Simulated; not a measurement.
**SbRu (CsCl type): how the settings move a single-point run**

How sensitive is a single-point run of SbRu (CsCl type) to its settings? A reference run comes first, then one run with altered input.

Computed with an electronic-structure code (reference: DFT, PBE, norm-conserving pseudopotentials, the program's default files, scalar-relativistic, unless a step's input says otherwise).

## Step 1: The system as given

It takes space group Pm-3m (No. 221, cubic). The conventional cell has a = 3.276 Å, b = 3.276 Å, c = 3.276 Å, α = 90.00°, β = 90.00°, γ = 90.00°. Ru (site symmetry m-3m) has 8 Sb at 2.84 Å as nearest neighbours. Around Sb (site symmetry m-3m) lie 8 Ru at 2.84 Å.

Coordinates:

```
CELL_PARAMETERS angstrom
3.27589 0.00000 0.00000
0.00000 3.27589 0.00000
0.00000 0.00000 3.27589
ATOMIC_POSITIONS crystal
Ru 0.00000 0.00000 0.00000
Sb 0.50000 0.50000 0.50000
```

## Step 2: The reference run

Input file input.yaml:

```yaml
crystal:
  lattice:
    - [3.2758885208, 0.0, 0.0]
    - [0.0, 3.2758885208, 0.0]
    - [0.0, 0.0, 3.2758885208]
  atoms:
    - { symbol: Ru, position: [0.0, 0.0, 0.0] }
    - { symbol: Sb, position: [0.5, 0.5, 0.5] }
kpoints:
  mp_grid: { grid: [12, 12, 12] }
scf:
  occupations: { method: fermi_dirac, width: 0.1 }
hamiltonian:
  xc: pbe
  pseudopotentials: { kind: nc }
output:
  forces: true
  stress: true
  eigenvalues: true
```

On the command line:

```
$ dft run input.yaml --threads 1 --pin off --max-ram 2048MiB --backend cpu --events-out ev --progress --plain --runs-dir out
```

From the output:

```text
[...]
Basis set: ecut = 1142.878222 eV, 3071 PW (Γ), exchange–correlation on 80×80×80 points (8 copies of the dense FFT grid, shifted against one another)
[...]
k-points: 84 of 1728
[...]
SCF iter   1: F=—  HF=-5331.103403 eV  |F-HF|=—  |Δ(HF+E_count)|=         —  Δρ=7.17e-2  dr2=2.11e0  ethr=3.10e-3  ⟨swp⟩=12.1  Hψ=12903  notcnv=0
preconditioner: auto → none  [metal: Δε(μ)=0.024 eV  Ē_g=19.348 eV  σ=0.100 eV  W_gap=0.06  n_scr=6 (ndim 8)  ℏωp=30.0 eV  f_vac=0.000  D(μ)=2.42/eV (n_scr^D=26)  sad-step TF]
SCF iter   2: F=—  HF=-5330.725373 eV  |F-HF|=—  |Δ(HF+E_count)|=   3.78e-1  Δρ=1.76e-2  dr2=1.20e-1  ethr=3.10e-3  ⟨swp⟩=5.2  Hψ=4852  notcnv=0
[...]
SCF iter   6: F=—  HF=-5330.696504 eV  |F-HF|=—  |Δ(HF+E_count)|=   3.18e-5  Δρ=3.80e-5  dr2=1.94e-7  ethr=1.35e-7  ⟨swp⟩=3.8  Hψ=4012  notcnv=0
SCF iter   7: F=-5330.696504 eV  HF=-5330.696504 eV  |F-HF|=2.05e-9  |Δ(HF+E_count)|=   5.07e-8  Δρ=1.07e-5  dr2=1.14e-8  ethr=3.23e-10  ⟨swp⟩=18.2  Hψ=15006  notcnv=0
[...]
SCF converged after 7 iterations
Free energy (F): -5330.696504 eV
[...]
E sigma→0 (E₀):  -5330.652102 eV
[...]
Fermi energy:    18.991661 eV
[...]
  P = ⅓ Tr σ = 0.0424 GPa (0.424 kbar)
[...]
```

Wall time 31 s (1 thread of Arm Neoverse N1, shared host); peak memory 0.4 GiB.

## Step 3: Changed: hubbard.sites [{species: Ru, l: d, u_eff: 2.0}], hubbard.double_counting fll

input.yaml, as its differences from that of step 2:

```diff
@@ -15,2 +15,3 @@
   pseudopotentials: { kind: nc }
+  hubbard: { sites: [{ species: Ru, l: d, u_eff: 2.0 }], double_counting: fll }
 output:
```

On the command line:

```
$ dft run input.yaml --threads 1 --pin off --max-ram 2048MiB --backend cpu --events-out ev --progress --plain --runs-dir out
```

The log of the run (excerpt; [...] marks lines left out):

```text
[...]
Pseudopotentials: kind: nc
Pseudopotential: Ru, nc, valence charge 16, recommended cutoff 1142.878222 eV (normal), Ru.nc.paw
Pseudopotential: Sb, nc, valence charge 15, recommended cutoff 1088.45545 eV (normal), Sb.nc.paw
Functional definition: PBE
[...]
Crystal: 2 atoms, lattice volume = 35.155 Å³
Basis set: ecut = 1142.878222 eV, 3071 PW (Γ), exchange–correlation on 80×80×80 points (8 copies of the dense FFT grid, shifted against one another)
Bands: 20, of which v1, the nominal top of the filled ones, is band 16 counted from 1 (15 counted from 0)
Symmetry: 48 space group operations
Space group: Pm-3m (ITA 221), of the structure as read, at distance tolerance 3.3e-5 Å
k-points: 84 of 1728
[...]
SCF iter   1: F=—  HF=-5329.123866 eV  |F-HF|=—  |Δ(HF+E_count)|=         —  Δρ=5.83e-2  dr2=1.27e0  ethr=3.10e-3  ⟨swp⟩=12.0  Hψ=12898  notcnv=0
[...]
SCF iter   8: F=-5328.896808 eV  HF=-5328.896808 eV  |F-HF|=3.74e-9  |Δ(HF+E_count)|=   4.90e-9  Δρ=5.72e-6  dr2=6.37e-9  ethr=9.50e-11  ⟨swp⟩=5.7  Hψ=8350  notcnv=0
[...]
SCF converged after 8 iterations
Free energy (F): -5328.896808 eV
[...]
E sigma→0 (E₀):  -5328.852852 eV
Entropy (-TS):   -0.087912 eV (-43.956 meV/atom)
Fermi energy:    18.801523 eV
[...]
--- Forces (eV/Å), atoms counted from 1 ---
  atom   1  Ru    -0.00000000     0.00000000     0.00000000
  atom   2  Sb     0.00000000    -0.00000000     0.00000000
[...]
--- Stress (GPa, compression-positive) ---
       -1.463276       0.000000       0.000000
        0.000000      -1.463276       0.000000
        0.000000       0.000000      -1.463276
  P = ⅓ Tr σ = -1.4633 GPa (-14.633 kbar)
--- Band table (eV; the first three rows and the last of 84) ---
  k-point 0: bands = ["-53.1685", "-23.2045", "-23.2045", "-23.2045", "-10.8174", "-10.8174", "-10.7150", "-10.7150", "-10.7150", "5.5670", "15.0705", "15.0705", "17.6856", "17.6856", "17.6856", "19.7412", "19.7412", "19.7412", "25.0282", "27.6593"]
[...]
Occupation matrices written to <dir>
```

Run time: 38 s. Hardware: 1 thread of Arm Neoverse N1, shared host; peak memory 0.56 GiB.

Changing the Hubbard U moves the energy by +899.8 meV/atom, and the pressure goes from 0.0 to -1.5 GPa. The U term adds an energy of its own, so the shift says nothing about which run is better. Cost: 8 SCF cycles against 7.

## Step 4: Comparison

| run | ending | energy change | pressure (GPa) | gap (eV) | force (eV/Å) | cycles | time |
| --- | --- | --- | --- | --- | --- | --- | --- |
| reference | converged | 0 | 0.0 | 0.00 | 0.00 | 7 | 31 s |
| 1: hubbard.sites [{species: Ru, l: d, u_eff: 2.0}], hubbard.double_counting fll | converged | +899.8 meV/atom (U changed: no physical gain or loss) | -1.5 | 0.00 | 0.00 | 8 | 38 s |

Residual by cycle in the longest SCF loop of each run; runs are numbered as in the table. The quantity is the density residual dr2, in eV.

```csv
cycle,reference,run 1
1,2.11,1.27
2,0.12,0.143
3,0.0693,0.107
4,0.00103,0.00128
5,4.2e-5,1.3e-4
6,1.9e-7,3.9e-6
7,1.1e-8,2.9e-8
8,-,6.4e-9
```

Changing the Hubbard U moves the energy by +899.8 meV/atom, and the pressure goes from 0.0 to -1.5 GPa. The U term adds an energy of its own, so the shift says nothing about which run is better. Cost: 8 SCF cycles against 7. A changed U is a change of model: its shifts are not errors of convergence. The reference has no spin polarisation; with Ru present, a magnetic state may lie lower.
